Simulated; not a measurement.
# B2F3: harmonic frequencies at the relaxed geometry

At which frequencies does B2F3 vibrate? A script is to give harmonic frequencies at the relaxed geometry; the system is B2F3. SMILES: F[B]B(F)F.

All numbers are computed with an electronic-structure code through its Python package. Level of theory: B3LYP/def2-SVP.

## 1. The structure

Bond lengths: F1–B2 1.444 Å, B2–B3 1.656 Å, B3–F4 1.444 Å, B3–F5 1.444 Å. Angles: F1–B2–B3 120.1°, B2–B3–F4 120.1°, B2–B3–F5 120.0°, F4–B3–F5 120.0°.

The script holds or builds the structure itself.

## 2. Script

b2f3.py

```python
"""Harmonic frequencies of B2F3 at its relaxed geometry."""

import itertools

import dft as az
from ase import Atoms
from ase.data import atomic_numbers, covalent_radii
from ase.thermochemistry import IdealGasThermo
import numpy as np

atoms = Atoms(["F", "B", "B", "F", "F"], positions=[
    (2.076, 0.3949, 0.0488),
    (0.9994, -0.5492, 0.2383),
    (-0.5689, -0.0836, -0.0205),
    (-0.8634, 1.2679, -0.4365),
    (-1.643, -1.03, 0.17),
])
system = az.Crystal.molecule_from_ase(atoms)

calc = system.calculation().basis(gaussian="def2-SVP").functional("B3LYP").spin("collinear", total=1)
symbols = [site.symbol for site in system.cartesian_sites]
start = np.array([site.position_ang for site in system.cartesian_sites], dtype=float)
summary = calc.relax(force_tolerance=0.003).run().report
end = np.array(summary["positions_ang"])

# pairs closer than 1.2 times the sum of covalent radii, before or after
radius = [covalent_radii[atomic_numbers[s]] for s in symbols]
span = lambda where, i, j: np.linalg.norm(where[i] - where[j])
bonded = [(i, j) for i, j in itertools.combinations(range(len(symbols)), 2) if min(span(start, i, j), span(end, i, j)) < 1.2 * (radius[i] + radius[j])]
print("pair        before    after (A)")
for i, j in bonded:
    print(f"{symbols[i]}{i}-{symbols[j]}{j}".ljust(10), f"{span(start, i, j):8.4f} {span(end, i, j):8.4f}")
for first, second in list(itertools.combinations(bonded, 2)):
    shared = set(first) & set(second)
    if shared and symbols[(j := shared.pop())] != "H":
        i, k = sorted((set(first) | set(second)) - {j})
        u, v = end[i] - end[j], end[k] - end[j]
        angle = np.degrees(np.arccos(np.clip(u @ v / np.linalg.norm(u) / np.linalg.norm(v), -1, 1)))
        print(f"final angle {symbols[i]}{i}-{symbols[j]}{j}-{symbols[k]}{k}: {angle:.2f} deg")

# same settings at the minimum
minimum = az.Crystal.molecule()
for symbol, place in zip(symbols, end):
    minimum = minimum.atom(symbol, place.tolist())
vibrating = minimum.calculation()
vibrating = vibrating.basis(gaussian="def2-SVP")
vibrating = vibrating.functional("B3LYP")
vibrating = vibrating.spin("collinear", total=1).phonons(temperatures=(100, 500, 100))
vib = vibrating.run().report["vibrations"]
sums = vib["harmonic_sums"]
modes = [m["omega_inv_cm"] for m in sums["modes_at_gamma"] if m["rigid_motion"] == "no"]
print("frequencies (1/cm):", " ".join(f"{w:.0f}" for w in modes))
print("imaginary modes:", sum(w < 0 for w in modes), " zero-point energy:", round(sums["zero_point_energy_ev"], 4), "eV")
# rigid rotor and ideal gas, symmetry number taken as one
gas = IdealGasThermo(vib_energies=[w / 8065.544 for w in modes if w > 0], geometry="linear" if len(modes) == 3 * len(symbols) - 5 else "nonlinear",
                     atoms=Atoms(symbols, positions=end), symmetrynumber=1, spin=0.5)
print(f"H(298 K) - E = {gas.get_enthalpy(298.15, verbose=False):.4f} eV")
print(f"S(298 K, 1 bar) = {96485.33 * gas.get_entropy(298.15, 1e5, verbose=False):.1f} J/(mol K) with symmetry number 1")
```

## 3. The input behind the calls

The package turns the script's settings into the engine's input (first run):

```yaml
crystal:
  periodic: [false, false, false]
  atoms:
    - { symbol: F, position_ang: [2.076, 0.3949, 0.0488] }
    - { symbol: B, position_ang: [0.9994, -0.5492, 0.2383] }
    - { symbol: B, position_ang: [-0.5689, -0.0836, -0.0205] }
    - { symbol: F, position_ang: [-0.8634, 1.2679, -0.4365] }
    - { symbol: F, position_ang: [-1.643, -1.03, 0.17] }
basis:
  gaussian:
    orbitals: def2-SVP
hamiltonian:
  xc: b3lyp
magnetization:
  spin_polarized: true
  initial_magnetization: 1.0
relax:
  f_tol: 0.003
```

## 4. Launch

Launch:

```sh
$ python b2f3.py
```

Log:

```text
pair        before    after (A)
F0-B1        1.4444   1.2964
B1-B2        1.6563   1.6749
B2-F3        1.4444   1.3271
B2-F4        1.4442   1.3271
final angle F0-B1-B2: 140.16 deg
final angle B1-B2-F3: 120.89 deg
final angle B1-B2-F4: 120.87 deg
final angle F3-B2-F4: 117.42 deg
frequencies (1/cm): 124 205 359 412 588 674 1213 1381 1507
imaginary modes: 0  zero-point energy: 0.4006 eV
H(298 K) - E = 0.5636 eV
S(298 K, 1 bar) = 311.4 J/(mol K) with symmetry number 1
```

Run time: 1.9 min. Hardware: 1 thread of AMD EPYC 7R43 (Zen 3), shared host; peak memory 0.29 GiB.

## 5. Inputs of later runs

The engine's inputs for the other runs:

Run 2, against run 1:

```diff
@@ -4,5 +4,5 @@
-    - { symbol: F, position_ang: [2.076, 0.3949, 0.0488] }
-    - { symbol: B, position_ang: [0.9994, -0.5492, 0.2383] }
-    - { symbol: B, position_ang: [-0.5689, -0.0836, -0.0205] }
-    - { symbol: F, position_ang: [-0.8634, 1.2679, -0.4365] }
-    - { symbol: F, position_ang: [-1.643, -1.03, 0.17] }
+    - { symbol: F, position_ang: [2.1405547185701623, -0.01630800281490247, 0.4660492448443596] }
+    - { symbol: B, position_ang: [1.0454039028625692, -0.21413417487504421, -0.19881648816571232] }
+    - { symbol: B, position_ang: [-0.6048356921168824, 0.03797701443674324, -0.06299657381877619] }
+    - { symbol: F, position_ang: [-1.1762224988353303, 1.1112900321248227, -0.5947300101603048] }
+    - { symbol: F, position_ang: [-1.4048004304805193, -0.9188248688716192, 0.39059382730043374] }
@@ -17,2 +17,5 @@
-relax:
-  f_tol: 0.003
+phonons:
+  temperatures:
+    t_min: 100.0
+    t_max: 500.0
+    t_step: 100.0
```

## 6. What each run gave

The 2 runs, in the order started:

```
run  kind of run  energy from run 1 (eV)  <S²>  SCF cycles in all  CPU time (s)
  1   relaxation                  0.0000  0.75                188            63
  2      phonons                  0.0000  0.75                197            52
```

## 7. How the relaxation of run 1 went

Step by step:

```
step  E - E(step 1) (eV)  largest force component (eV/Å)
   1              0.0000                          4.6447
   2             -0.8273                          2.5255
   3             -0.9927                          0.8358
   4             -1.0023                          0.4947
   5             -1.0148                          0.1628
   6             -1.0169                          0.0609
   7             -1.0173                          0.0139
   8             -1.0192                          0.1756
   9             -1.0476                          1.1029
  10             -0.9397                          2.6392
  11             -1.1185                          0.8355
  12             -1.1835                          0.8792
  13             -1.2717                          0.5134
  14             -1.2944                          0.1395
  15             -1.2898                          0.3415
  16             -1.2989                          0.1362
  17             -1.2915                          0.4139
  18             -1.2974                          0.2123
  19             -1.2996                          0.0193
  20             -1.2997                          0.0052
  21             -1.2997                          0.0021
```

Step 1 is the start. Steps 10, 15, 17, 18 were tried and not accepted.

Before: Bond lengths: F1–B2 1.444 Å, B2–B3 1.656 Å, B3–F4 1.444 Å, B3–F5 1.444 Å. Angles: F1–B2–B3 120.1°, B2–B3–F4 120.1°, B2–B3–F5 120.0°, F4–B3–F5 120.0°.

After: Bond lengths: F1–B2 1.296 Å, B2–B3 1.675 Å, B3–F4 1.327 Å, B3–F5 1.327 Å. Angles: F1–B2–B3 140.2°, B2–B3–F4 120.9°, B2–B3–F5 120.9°, F4–B3–F5 117.4°.

## 8. Vibrations

Frequencies (cm⁻¹; negative: imaginary): 124, 205, 359, 412, 588, 674, 1213, 1381, 1507.

## 9. Summary of results

```
                             quantity        value
                        runs compared            2
     moves of the relaxation of run 1           16
               energy gained in run 1     1.300 eV
last largest force component of run 1  0.0021 eV/Å
                    highest frequency    1507 cm⁻¹
                      imaginary modes            0
                    zero-point energy     0.401 eV
```

Run 1: The relaxation took 16 moves; the largest shift is 0.589 Å, of atom 1 (F). All frequencies are real, so the geometry is a minimum. The values are harmonic; measured fundamentals also hold anharmonic shifts, mostly downward for stretches. Caveats:
- The frequencies are harmonic and unscaled, in a modest basis.
- The run takes the species as open-shell (spin multiplicity 2), which needn't be its ground state.
- b3lyp holds the VWN-RPA fit, as in Gaussian; the form of ORCA and Turbomole is b3lyp5.
- The entropy takes a symmetry number of 1; a symmetric molecule's is lower by R ln(sigma).
